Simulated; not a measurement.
# CoRe2: one candidate structure, part 2 of 3

Where does CoRe2 go from the start given, cadmium chloride type (R-3m, No. 166)?

DFT PBE, scalar-relativistic, plane waves, PAW. Earlier steps stand in the parts before.

## Step 3: Rough relaxation on the coarse mesh

Contents of input.yaml:

```yaml
crystal:
  lattice:
    - [1.5647303086, 0.9033974649, 4.7258858101]
    - [-1.5647303086, 0.9033974649, 4.7258858101]
    - [0.0, -1.8067949297, 4.7258858101]
  atoms:
    - { symbol: Co, position: [0.0, 0.0, 0.0] }
    - { symbol: Re, position: [0.75, 0.75, 0.75] }
    - { symbol: Re, position: [0.25, 0.25, 0.25] }
basis:
  ecutwfc: 420
kpoints:
  mp_grid: { grid: [6, 6, 6] }
hamiltonian:
  xc: pbe
scf:
  occupations: { method: gaussian, width: 0.1 }
  lower_state_search: "off"
output:
  forces: true
  stress: true
  eigenvalues: true
relax:
  adjacent_minimum: "off"
  f_tol: 0.04
  max_steps: 70
  cell: { stress_tol: 0.4 }
```

Started as:

```
$ dft run input.yaml --threads 1 --pin off --max-ram 2560MiB --backend cpu --events-out ev --progress --plain --runs-dir out
```

Output:

```text
Warning: RAYON_NUM_THREADS=1 ignored (pool sized by the plan → 1); use --threads N
basis.fft_grid_basis auto: the FFT boxes are laid along the combinations [[1, 0, -1], [0, 1, -1], [0, 0, 1]] of the cell's own vectors, 3.129, 3.129 and 5.059 Å long. The dense box has 24×24×36 points. Along the cell's own vectors, as sized, it would have 36×36×36, 2.25 times as many. Of the 12 symmetry operations that the crystal satisfies within crystal.symmetry.tolerance (time reversal apart; of a slab, those that keep its plane) the dense box along the cell's own vectors carries 12, and the one as laid loses 8 of those. basis.fft_grid_basis: typed keeps the cell's own vectors: state it where this run's energies or levels are differenced outside the engine with another run's, or held beside a run that keeps those vectors.
Engine: dft, x86_64-unknown-linux-gnu
Pseudopotentials: kind: paw
Pseudopotential: Co, paw, valence charge 17, recommended cutoff 420 eV (normal), Co.paw
Pseudopotential: Re, paw, valence charge 15, recommended cutoff 420 eV (normal), Re.paw
Functional definition: PBE
  parameter kappa = 0.804
  parameter beta = 0.06672455060314922
  exchange = pbe_x(kappa = kappa, mu = beta*pi^2/3)
  correlation = pbe_c(beta = beta)
Crystal: 3 atoms, lattice volume = 40.082 Å³
Basis set: ecut = 420 eV, 789 PW (Γ), FFT grids on a1−a3, a2−a3, a3, exchange–correlation on 48×48×72 points (8 copies of the dense FFT grid, shifted against one another)
Bands: 29, of which v1, the nominal top of the filled ones, is band 24 counted from 1 (23 counted from 0)
Symmetry: 12 space group operations
Space group: R-3m (ITA 166), of the structure as read, at distance tolerance 3.4e-5 Å
k-points: 32 of 216
Non-local potential: Co, projectors of the file, l = 0: 3, l = 1: 2, l = 2: 3, l = 3: 1
Non-local potential: Re, projectors of the file, l = 0: 3, l = 1: 2, l = 2: 2, l = 3: 1
PAW form: soft (Blöchl's): semilocal exchange-correlation on the pseudo side does not see the compensation charge
PAW one-centre angular grid: Co, 590 points (default); XC on 64 Gauss nodes
PAW one-centre angular grid: Re, 590 points (default); XC on 64 Gauss nodes
Initial density: superposition of atomic densities (neutral atoms: chi_scale 0, normalization atom), corrected by the library's trained network
Initial wavefunctions: pseudopotential atomic-orbital guess
Functional: x = pbe(κ = 0.804, μ = 0.2195149727645171), c = pbe(β = 0.06672455060314922)
SCF iter   1: F=—  HF=-26856.889448 eV  |F-HF|=—  |Δ(HF+E_count)|=         —  Δρ=4.71e-2  dr2=7.64e-1  ethr=1.77e-3  ⟨swp⟩=5.6  Hψ=3508  notcnv=0
preconditioner: auto → Kerker (q_TF=auto, 2.802 Å⁻¹)  [metal: Δε(μ)=0.048 eV  Ē_g=5.800 eV  σ=0.100 eV  W_gap=0.26  n_scr=16 (ndim 8)  ℏωp=28.1 eV  f_vac=0.000  D(μ)=3.55/eV (n_scr^D=36)]
SCF iter   2: F=—  HF=-26856.835365 eV  |F-HF|=—  |Δ(HF+E_count)|=   5.41e-2  Δρ=1.74e-2  dr2=1.39e-1  ethr=1.63e-3  ⟨swp⟩=2.0  Hψ=1302  notcnv=0  defer=17
SCF iter   3: F=—  HF=-26856.819664 eV  |F-HF|=—  |Δ(HF+E_count)|=   1.57e-2  Δρ=3.32e-3  dr2=8.25e-3  ethr=2.95e-4  ⟨swp⟩=1.2  Hψ=915  notcnv=0  defer=20
SCF iter   4: F=—  HF=-26856.818869 eV  |F-HF|=—  |Δ(HF+E_count)|=   7.95e-4  Δρ=1.56e-3  dr2=6.45e-4  ethr=1.75e-5  ⟨swp⟩=2.1  Hψ=1132  notcnv=0  defer=20
SCF iter   5: F=—  HF=-26856.818764 eV  |F-HF|=—  |Δ(HF+E_count)|=   1.05e-4  Δρ=3.44e-4  dr2=2.90e-5  ethr=1.37e-6  ⟨swp⟩=2.0  Hψ=1643  notcnv=0  defer=20
SCF iter   6: F=—  HF=-26856.818744 eV  |F-HF|=—  |Δ(HF+E_count)|=   2.03e-5  Δρ=1.17e-4  dr2=5.40e-6  ethr=6.17e-8  ⟨swp⟩=2.1  Hψ=1143  notcnv=0  defer=20
SCF iter   7: F=—  HF=-26856.818743 eV  |F-HF|=—  |Δ(HF+E_count)|=   7.32e-7  Δρ=2.21e-5  dr2=1.43e-7  ethr=1.15e-8  ⟨swp⟩=2.5  Hψ=1507  notcnv=0  defer=20
SCF iter   8: F=-26856.818743 eV  HF=-26856.818743 eV  |F-HF|=1.93e-8  |Δ(HF+E_count)|=   2.88e-8  Δρ=9.95e-6  dr2=3.30e-8  ethr=2.13e-10  ⟨swp⟩=7.3  Hψ=3315  notcnv=0
SCF 1 converged in 8 iterations: F = -26856.818743 eV  dr2 = 3.30e-8
relax step   1: F+E_penalty+E_count = -26856.81874300 eV  Δ(F+E_penalty+E_count) = +0.000e0 eV  max|allowed force component| = 8.381e0 eV/Å  Δτ_max = 0.0000 Å  P = +61.118 GPa  Ω = 40.082 Å³  (8 SCF iters, dr2 threshold 1.00e-7 eV, accepted)
Crystal: 3 atoms, lattice volume = 42.372 Å³
Basis set: ecut = 420 eV, 861 PW (Γ), FFT grids on a1−a3, a2−a3, a3, exchange–correlation on 48×48×72 points (8 copies of the dense FFT grid, shifted against one another)
Initial density: handed on by an earlier stage of this run
Initial wavefunctions: those handed on with the density
SCF iter   1: F=—  HF=-26859.442733 eV  |F-HF|=—  |Δ(HF+E_count)|=         —  Δρ=7.05e-2  dr2=2.40e0  ethr=3.10e-3  ⟨swp⟩=4.6  Hψ=3138  notcnv=0
preconditioner: auto → Kerker (q_TF=auto, 2.776 Å⁻¹)  [metal: Δε(μ)=0.091 eV  Ē_g=5.050 eV  σ=0.100 eV  W_gap=0.43  n_scr=16 (ndim 8)  ℏωp=27.4 eV  f_vac=0.000  D(μ)=2.44/eV (n_scr^D=28)]
SCF iter   2: F=—  HF=-26859.345912 eV  |F-HF|=—  |Δ(HF+E_count)|=   9.68e-2  Δρ=3.77e-2  dr2=8.94e-1  ethr=3.10e-3  ⟨swp⟩=2.0  Hψ=1288  notcnv=0  defer=9
SCF iter   3: F=—  HF=-26859.263849 eV  |F-HF|=—  |Δ(HF+E_count)|=   8.21e-2  Δρ=8.61e-3  dr2=4.97e-2  ethr=1.90e-3  ⟨swp⟩=2.0  Hψ=1049  notcnv=0  defer=17
SCF iter   4: F=—  HF=-26859.260994 eV  |F-HF|=—  |Δ(HF+E_count)|=   2.85e-3  Δρ=3.09e-3  dr2=2.15e-3  ethr=1.06e-4  ⟨swp⟩=1.4  Hψ=999  notcnv=0  defer=21
SCF iter   5: F=—  HF=-26859.261138 eV  |F-HF|=—  |Δ(HF+E_count)|=   1.43e-4  Δρ=9.25e-4  dr2=3.36e-4  ethr=4.57e-6  ⟨swp⟩=2.0  Hψ=1509  notcnv=0  defer=21
SCF iter   6: F=—  HF=-26859.261147 eV  |F-HF|=—  |Δ(HF+E_count)|=   8.91e-6  Δρ=1.94e-4  dr2=2.26e-5  ethr=7.15e-7  ⟨swp⟩=2.2  Hψ=1368  notcnv=0  defer=21
SCF iter   7: F=—  HF=-26859.261157 eV  |F-HF|=—  |Δ(HF+E_count)|=   1.00e-5  Δρ=1.02e-4  dr2=2.91e-6  ethr=4.80e-8  ⟨swp⟩=2.0  Hψ=1650  notcnv=0  defer=21
SCF iter   8: F=—  HF=-26859.261156 eV  |F-HF|=—  |Δ(HF+E_count)|=   5.85e-7  Δρ=3.22e-5  dr2=3.54e-7  ethr=6.20e-9  ⟨swp⟩=2.3  Hψ=1308  notcnv=0  defer=21
SCF iter   9: F=-26859.261156 eV  HF=-26859.261156 eV  |F-HF|=1.54e-9  |Δ(HF+E_count)|=   1.05e-8  Δρ=4.23e-6  dr2=7.47e-9  ethr=6.38e-10  ⟨swp⟩=7.1  Hψ=3006  notcnv=0
SCF 2 converged in 9 iterations: F = -26859.261156 eV  dr2 = 7.47e-9
relax step   2: F+E_penalty+E_count = -26859.26115610 eV  Δ(F+E_penalty+E_count) = -2.442e0 eV  max|allowed force component| = 2.260e0 eV/Å  Δτ_max = 0.1947 Å  P = +13.541 GPa  Ω = 42.372 Å³  energy of the carried Pulay correction = -2.700e-3 eV  (9 SCF iters, dr2 threshold 3.00e-7 eV, accepted)
Crystal: 3 atoms, lattice volume = 42.377 Å³
Basis set: ecut = 420 eV, 821 PW (Γ), FFT grids on a1−a3, a2−a3, a3, exchange–correlation on 48×48×72 points (8 copies of the dense FFT grid, shifted against one another)
iter 1 solved again at ethr=7.47e-4 eV; its pass at ethr=3.10e-3 eV (dr2=3.51e-1 eV) is discarded
SCF iter   1: F=—  HF=-26859.812752 eV  |F-HF|=—  |Δ(HF+E_count)|=         —  Δρ=2.30e-2  dr2=3.56e-1  ethr=7.47e-4  ⟨swp⟩=1.0  Hψ=5136  notcnv=0
preconditioner: auto → Kerker (q_TF=auto, 2.776 Å⁻¹)  [metal: Δε(μ)=0.032 eV  Ē_g=5.012 eV  σ=0.100 eV  W_gap=0.18  n_scr=16 (ndim 8)  ℏωp=27.4 eV  f_vac=0.000  D(μ)=4.33/eV (n_scr^D=60)]
SCF iter   2: F=—  HF=-26859.790730 eV  |F-HF|=—  |Δ(HF+E_count)|=   2.20e-2  Δρ=1.49e-2  dr2=1.75e-1  ethr=7.47e-4  ⟨swp⟩=1.0  Hψ=928  notcnv=0
SCF iter   3: F=—  HF=-26859.771434 eV  |F-HF|=—  |Δ(HF+E_count)|=   1.93e-2  Δρ=2.19e-3  dr2=1.37e-3  ethr=3.73e-4  ⟨swp⟩=2.5  Hψ=1299  notcnv=0
SCF iter   4: F=—  HF=-26859.771268 eV  |F-HF|=—  |Δ(HF+E_count)|=   1.66e-4  Δρ=6.31e-4  dr2=2.11e-4  ethr=2.91e-6  ⟨swp⟩=2.0  Hψ=1686  notcnv=0
SCF iter   5: F=—  HF=-26859.771227 eV  |F-HF|=—  |Δ(HF+E_count)|=   4.14e-5  Δρ=2.74e-4  dr2=2.52e-5  ethr=4.48e-7  ⟨swp⟩=2.0  Hψ=1272  notcnv=0
SCF iter   6: F=—  HF=-26859.771227 eV  |F-HF|=—  |Δ(HF+E_count)|=   1.41e-7  Δρ=1.07e-4  dr2=5.28e-6  ethr=5.36e-8  ⟨swp⟩=2.2  Hψ=1243  notcnv=0
SCF iter   7: F=—  HF=-26859.771226 eV  |F-HF|=—  |Δ(HF+E_count)|=   3.44e-7  Δρ=6.80e-5  dr2=1.39e-6  ethr=1.12e-8  ⟨swp⟩=1.2  Hψ=965  notcnv=0
SCF iter   8: F=-26859.771226 eV  HF=-26859.771226 eV  |F-HF|=2.11e-7  |Δ(HF+E_count)|=   1.33e-7  Δρ=2.50e-5  dr2=2.67e-7  ethr=6.38e-10  ⟨swp⟩=3.1  Hψ=3374  notcnv=0
SCF 3 converged in 8 iterations: F = -26859.771226 eV  dr2 = 2.67e-7
relax step   3: F+E_penalty+E_count = -26859.77122596 eV  Δ(F+E_penalty+E_count) = -5.101e-1 eV  max|allowed force component| = 7.263e-1 eV/Å  Δτ_max = 0.1002 Å  P = +8.299 GPa  Ω = 42.377 Å³  energy of the carried Pulay correction = -2.705e-3 eV  (8 SCF iters, dr2 threshold 3.00e-7 eV, accepted)
[... from here on, the SCF cycles and remarks between the steps are left out ...]
relax step   4: F+E_penalty+E_count = -26860.14392695 eV  Δ(F+E_penalty+E_count) = -3.727e-1 eV  max|allowed force component| = 8.324e-2 eV/Å  Δτ_max = 0.0504 Å  P = +3.685 GPa  Ω = 42.672 Å³  energy of the carried Pulay correction = -3.043e-3 eV  (7 SCF iters, dr2 threshold 3.00e-7 eV, accepted)
relax step   5: F+E_penalty+E_count = -26860.48178072 eV  Δ(F+E_penalty+E_count) = -3.379e-1 eV  max|allowed force component| = 1.099e0 eV/Å  Δτ_max = 0.0388 Å  P = +2.285 GPa  Ω = 42.478 Å³  energy of the carried Pulay correction = -2.822e-3 eV  (8 SCF iters, dr2 threshold 3.00e-7 eV, accepted)
relax step   6: F+E_penalty+E_count = -26860.96949169 eV  Δ(F+E_penalty+E_count) = -4.877e-1 eV  max|allowed force component| = 2.445e-1 eV/Å  Δτ_max = 0.0141 Å  P = -4.603 GPa  Ω = 42.280 Å³  energy of the carried Pulay correction = -2.594e-3 eV  (8 SCF iters, dr2 threshold 3.00e-7 eV, accepted)
relax step   7: F+E_penalty+E_count = -26861.40038452 eV  Δ(F+E_penalty+E_count) = -4.309e-1 eV  max|allowed force component| = 3.171e-1 eV/Å  Δτ_max = 0.0015 Å  P = -5.206 GPa  Ω = 41.241 Å³  energy of the carried Pulay correction = -1.385e-3 eV  (8 SCF iters, dr2 threshold 3.00e-7 eV, accepted)
relax step   8: F+E_penalty+E_count = -26861.35160995 eV  Δ(F+E_penalty+E_count) = +4.877e-2 eV  max|allowed force component| = 4.492e-1 eV/Å  Δτ_max = 0.0326 Å  P = +22.630 GPa  Ω = 37.661 Å³  energy of the carried Pulay correction = +3.028e-3 eV  (7 SCF iters, dr2 threshold 3.00e-7 eV, rejected (line search))
relax step   9: F+E_penalty+E_count = -26861.50718121 eV  Δ(F+E_penalty+E_count) = -1.068e-1 eV  max|allowed force component| = 2.475e-1 eV/Å  Δτ_max = 0.0058 Å  P = -1.369 GPa  Ω = 40.210 Å³  energy of the carried Pulay correction = -1.548e-4 eV  (10 SCF iters, accepted)
relax step  10: F+E_penalty+E_count = -26861.41203791 eV  Δ(F+E_penalty+E_count) = +9.514e-2 eV  max|allowed force component| = 1.077e0 eV/Å  Δτ_max = 0.0354 Å  P = -13.801 GPa  Ω = 41.058 Å³  energy of the carried Pulay correction = -1.169e-3 eV  (8 SCF iters, dr2 threshold 3.00e-7 eV, rejected (line search))
relax step  11: F+E_penalty+E_count = -26861.51412852 eV  Δ(F+E_penalty+E_count) = -6.947e-3 eV  max|allowed force component| = 1.186e-2 eV/Å  Δτ_max = 0.0073 Å  P = +0.111 GPa  Ω = 39.901 Å³  energy of the carried Pulay correction = +2.198e-4 eV  (10 SCF iters, accepted)
relax step  12: F+E_penalty+E_count = -26861.83190076 eV  Δ(F+E_penalty+E_count) = -3.178e-1 eV  max|allowed force component| = 1.574e-2 eV/Å  Δτ_max = 0.0000 Å  P = +9.449 GPa  Ω = 39.901 Å³  stress off target by 2.65e1 GPa  SCF on the basis re-selected at this cell (its energy is not comparable with the rows above)  (9 SCF iters)
relax step  13: F+E_penalty+E_count = -26861.88938613 eV  Δ(F+E_penalty+E_count) = -5.749e-2 eV  max|allowed force component| = 3.714e-3 eV/Å  Δτ_max = 0.0011 Å  P = +6.313 GPa  Ω = 40.228 Å³  energy of the carried Pulay correction = -3.416e-4 eV  (6 SCF iters, dr2 threshold 3.00e-7 eV, accepted)
relax step  14: F+E_penalty+E_count = -26861.95626617 eV  Δ(F+E_penalty+E_count) = -6.688e-2 eV  max|allowed force component| = 3.316e-2 eV/Å  Δτ_max = 0.0014 Å  P = +3.273 GPa  Ω = 40.543 Å³  energy of the carried Pulay correction = -6.665e-4 eV  (6 SCF iters, dr2 threshold 3.00e-7 eV, accepted)
relax step  15: F+E_penalty+E_count = -26862.01964315 eV  Δ(F+E_penalty+E_count) = -6.338e-2 eV  max|allowed force component| = 3.036e-2 eV/Å  Δτ_max = 0.0026 Å  P = +2.404 GPa  Ω = 40.589 Å³  energy of the carried Pulay correction = -7.067e-4 eV  (7 SCF iters, dr2 threshold 3.00e-7 eV, accepted)
relax step  16: F+E_penalty+E_count = -26862.02925360 eV  Δ(F+E_penalty+E_count) = -9.610e-3 eV  max|allowed force component| = 2.558e-2 eV/Å  Δτ_max = 0.0022 Å  P = +0.467 GPa  Ω = 40.819 Å³  energy of the carried Pulay correction = -9.412e-4 eV  (7 SCF iters, dr2 threshold 3.00e-7 eV, accepted)
relax step  17: F+E_penalty+E_count = -26862.02957532 eV  Δ(F+E_penalty+E_count) = -3.217e-4 eV  max|allowed force component| = 1.445e-2 eV/Å  Δτ_max = 0.0008 Å  P = -0.048 GPa  Ω = 40.886 Å³  energy of the carried Pulay correction = -1.010e-3 eV  (6 SCF iters, dr2 threshold 3.00e-7 eV, accepted)
iter 1 solved again at ethr=1.41e-7 eV; its pass at ethr=3.10e-3 eV (dr2=6.61e-5 eV) is discarded
SCF iter   1: F=—  HF=-26862.031511 eV  |F-HF|=—  |Δ(HF+E_count)|=         —  Δρ=7.45e-4  dr2=9.11e-6  ethr=1.41e-7  ⟨swp⟩=3.0  Hψ=5805  notcnv=0
preconditioner: auto → Kerker (q_TF=auto, 2.792 Å⁻¹)  [metal: Δε(μ)=0.024 eV  Ē_g=5.310 eV  σ=0.100 eV  W_gap=0.13  n_scr=16 (ndim 8)  ℏωp=27.9 eV  f_vac=0.000  D(μ)=3.38/eV (n_scr^D=42)]
SCF iter   2: F=—  HF=-26862.031674 eV  |F-HF|=—  |Δ(HF+E_count)|=   1.63e-4  Δρ=4.04e-4  dr2=8.73e-6  ethr=1.94e-8  ⟨swp⟩=2.5  Hψ=1522  notcnv=0
SCF iter   3: F=—  HF=-26862.031763 eV  |F-HF|=—  |Δ(HF+E_count)|=   8.89e-5  Δρ=9.42e-5  dr2=8.72e-7  ethr=1.86e-8  ⟨swp⟩=1.0  Hψ=928  notcnv=0
SCF iter   4: F=—  HF=-26862.031759 eV  |F-HF|=—  |Δ(HF+E_count)|=   4.33e-6  Δρ=1.64e-5  dr2=2.21e-8  ethr=1.85e-9  ⟨swp⟩=2.0  Hψ=1176  notcnv=0
SCF iter   5: F=—  HF=-26862.031759 eV  |F-HF|=—  |Δ(HF+E_count)|=   5.52e-9  Δρ=1.15e-5  dr2=4.37e-8  ethr=4.69e-11  ⟨swp⟩=2.0  Hψ=1671  notcnv=0
SCF iter   6: F=—  HF=-26862.031759 eV  |F-HF|=—  |Δ(HF+E_count)|=   1.00e-8  Δρ=6.50e-6  dr2=1.58e-8  ethr=4.69e-11  ⟨swp⟩=1.0  Hψ=928  notcnv=0
SCF iter   7: F=-26862.031759 eV  HF=-26862.031759 eV  |F-HF|=1.05e-9  |Δ(HF+E_count)|=  3.49e-10  Δρ=1.62e-6  dr2=1.20e-9  ethr=4.09e-12  ⟨swp⟩=3.0  Hψ=3047  notcnv=0
SCF 18 converged in 7 iterations: F = -26862.031759 eV  dr2 = 1.20e-9
relax step  18: F+E_penalty+E_count = -26862.03175852 eV  Δ(F+E_penalty+E_count) = -2.183e-3 eV  max|allowed force component| = 1.448e-2 eV/Å  Δτ_max = 0.0000 Å  P = +0.039 GPa  Ω = 40.886 Å³  stress off target by 1.61e-1 GPa  SCF on the basis re-selected at this cell (its energy is not comparable with the rows above)  (7 SCF iters)
basis re-selected at this cell: Δ(F+E_penalty+E_count) = -2.183e-3 eV, ΔP = +0.087 GPa vs the last step (what re-selecting the basis moved, of the pressure what is left beyond the Pulay correction that the steps carried, after the strain that the cell walked since its last selection, with what the two solves' SCF thresholds leave and, on support functions, any second-order correction that the steps lacked; it is no measure of the basis error at this ecutwfc). This SCF's stress stands 1.61e-1 GPa from its target on what of the cell is left free (relax.cell.stress_tol is 4.00e-1 GPa) and its largest allowed force component is 1.45e-2 eV/Å (relax.f_tol is 4.00e-2 eV/Å): within both
SCF converged after 7 iterations
Free energy (F): -26862.031759 eV
Harris-Foulkes:  -26862.031759 eV  (|F-HF|=1.05e-9)
Internal energy: -26862.014864 eV  (E = F + TS)
E sigma→0 (E₀):  -26862.023311 eV
Entropy (-TS):   -0.016895 eV (-5.632 meV/atom)
Fermi energy:    22.166107 eV
--- Per-component energies (eV) ---
  E_band       = -381.366484
  E_kinetic    = 1536.670911
  E_local      = -4636.337856  (includes V_loc(G=0)·N_el)
  E_nonlocal   = 549.996867
  E_hartree    = 1878.115712
  E_xc         = -967.160142
  E_vxc        = -813.592779  (∫ρ·V_xc dr)
  E_paw        = -18832.255900  (= ΣΔE_a)
  E_vpaw       = -774.332943  (= ΣTr[D̂ρ^β])
  E_aug_tail   = -0.000074  (compensation charges beyond the density's cutoff)
  E_ewald      = -6391.044380
  E_smearing   = -0.016895  (= −TS)
  E_closure    = 0.000000  (closes the sum)
  Σ components = -26862.031759   (vs F -26862.031759, Δ=0.00e0)
--- Forces (eV/Å), atoms counted from 1 ---
  atom   1  Co     0.00000000    -0.00000000    -0.00000000
  atom   2  Re     0.00000000     0.00000000     0.01447867
  atom   3  Re    -0.00000000    -0.00000000    -0.01447867
  max |Σ_I F_I| component: 1.05e-30 eV/Å
--- Stress (GPa, compression-positive) ---
       -0.021637       0.000000      -0.000000
        0.000000      -0.021637       0.000000
       -0.000000       0.000000       0.160664
  P = ⅓ Tr σ = 0.0391 GPa (0.391 kbar)
--- Band table (eV; the first three rows and the last of 32) ---
  k-point 0: bands = ["-72.6967", "-57.6823", "-57.6167", "-36.1306", "-35.8451", "-35.8451", "-20.0056", "-19.3330", "-19.0301", "-19.0301", "-18.9420", "-18.9420", "12.5638", "15.1338", "16.8075", "20.3392", "20.4049", "20.4049", "20.6125", "20.6248", "20.6248", "20.6645", "20.6645", "20.6896", "21.7410", "21.7410", "24.1125", "24.1125", "25.0586"]
  k-point 1: bands = ["-72.6939", "-57.6555", "-57.5976", "-36.1274", "-35.8696", "-35.8512", "-19.9396", "-19.4121", "-19.2303", "-19.1988", "-19.1034", "-18.9957", "13.6460", "16.2248", "17.3959", "19.0891", "19.1266", "19.8056", "20.3086", "20.7022", "20.7671", "20.9409", "21.1461", "21.6217", "21.6604", "22.0447", "23.9252", "24.6169", "25.1224"]
  k-point 2: bands = ["-72.6883", "-57.5995", "-57.5616", "-36.1210", "-35.9183", "-35.8634", "-19.9144", "-19.8572", "-19.5874", "-19.3123", "-19.2432", "-19.1055", "15.6734", "16.7341", "17.3614", "17.7723", "18.7290", "19.7222", "20.3497", "20.6874", "20.8623", "21.4160", "21.7371", "22.5733", "23.1490", "23.9896", "25.1650", "25.2648", "25.4293"]
  k-point 31: bands = ["-72.6968", "-57.6824", "-57.6166", "-36.1307", "-35.8451", "-35.8451", "-19.9975", "-19.3420", "-19.0299", "-19.0299", "-18.9424", "-18.9424", "13.3107", "14.2140", "16.3643", "19.8102", "20.1428", "20.1428", "20.3929", "20.6715", "20.6715", "20.9568", "20.9568", "21.9044", "21.9044", "22.8301", "23.5193", "23.5193", "25.3972"]
--- Relaxed structure (16 steps of the walk, 14 accepted, 2 SCFs on fresh bases) ---
  F+E_penalty+E_count = -26862.03175852 eV   max|allowed force component| = 1.448e-2 eV/Å   (the final SCF, on the basis selected at the relaxed cell)
  cell:  # Å, volume = 40.8855 Å³
    - [1.3578676875617643, 0.7839652749602537, 6.401239109465336]
    - [-1.3578676875617643, 0.7839652749602537, 6.401239109465336]
    - [5.5041556397715885e-33, -1.5679305498527831, 6.40123910947363]
  atoms:
    - { symbol: Co, position: [5.200136065555652e-19, 5.200136065555655e-19, 5.200136065686461e-19] }
    - { symbol: Re, position: [0.7751916809686573, 0.7751916809686573, 0.7751916809686573] }
    - { symbol: Re, position: [0.224808319031343, 0.224808319031343, 0.22480831903134296] }
```

Wall time 24 s (1 thread of Intel Xeon 6975P-C (Granite Rapids), shared host); peak memory 0.41 GiB.

The steps of the relaxation:

```
step  energy from step 1 (eV/cell)  largest force component (eV/Å)  pressure (GPa)  volume (Å³)
   1                        0.0000                          8.3813           61.12        40.08
   2                       -2.4424                          2.2603           13.54        42.37
   3                       -2.9525                          0.7263            8.30        42.38
   4                       -3.3252                          0.0832            3.68        42.67
   5                       -3.6630                          1.0995            2.28        42.48
   6                       -4.1507                          0.2445           -4.60        42.28
   7                       -4.5816                          0.3171           -5.21        41.24
   8                       -4.5329                          0.4492           22.63        37.66
   9                       -4.6884                          0.2475           -1.37        40.21
  10                       -4.5933                          1.0774          -13.80        41.06
  11                       -4.6954                          0.0119            0.11        39.90
  12                       -5.0132                          0.0157            9.45        39.90
  13                       -5.0706                          0.0037            6.31        40.23
  14                       -5.1375                          0.0332            3.27        40.54
  15                       -5.2009                          0.0304            2.40        40.59
  16                       -5.2105                          0.0256            0.47        40.82
  17                       -5.2108                          0.0144           -0.05        40.89
  18                       -5.2130                          0.0145            0.04        40.89
```

Step 1 is the start. Steps 12, 18 each repeat the geometry before them on a plane-wave basis chosen anew, so the energy can jump there without any move. Steps 8, 10 were tried and not accepted.

Lengths and angles in the start's conventional setting:

|  | before | after | change |
| --- | --- | --- | --- |
| a (Å) | 3.129 | 2.716 | -13.2 % |
| b (Å) | 3.129 | 2.716 | -13.2 % |
| c (Å) | 14.178 | 19.204 | +35.5 % |
| volume (Å³/atom) | 13.36 | 13.63 | +2.0 % |
| shortest distance (Å) | 2.159 | 2.608 | +20.8 % |
| space group (0.01 Å) | R-3m | R-3m | same |

The run keeps the 12 symmetry operations of the start, so it could not have lowered the symmetry.

(Part 2 of 3 ends here.)
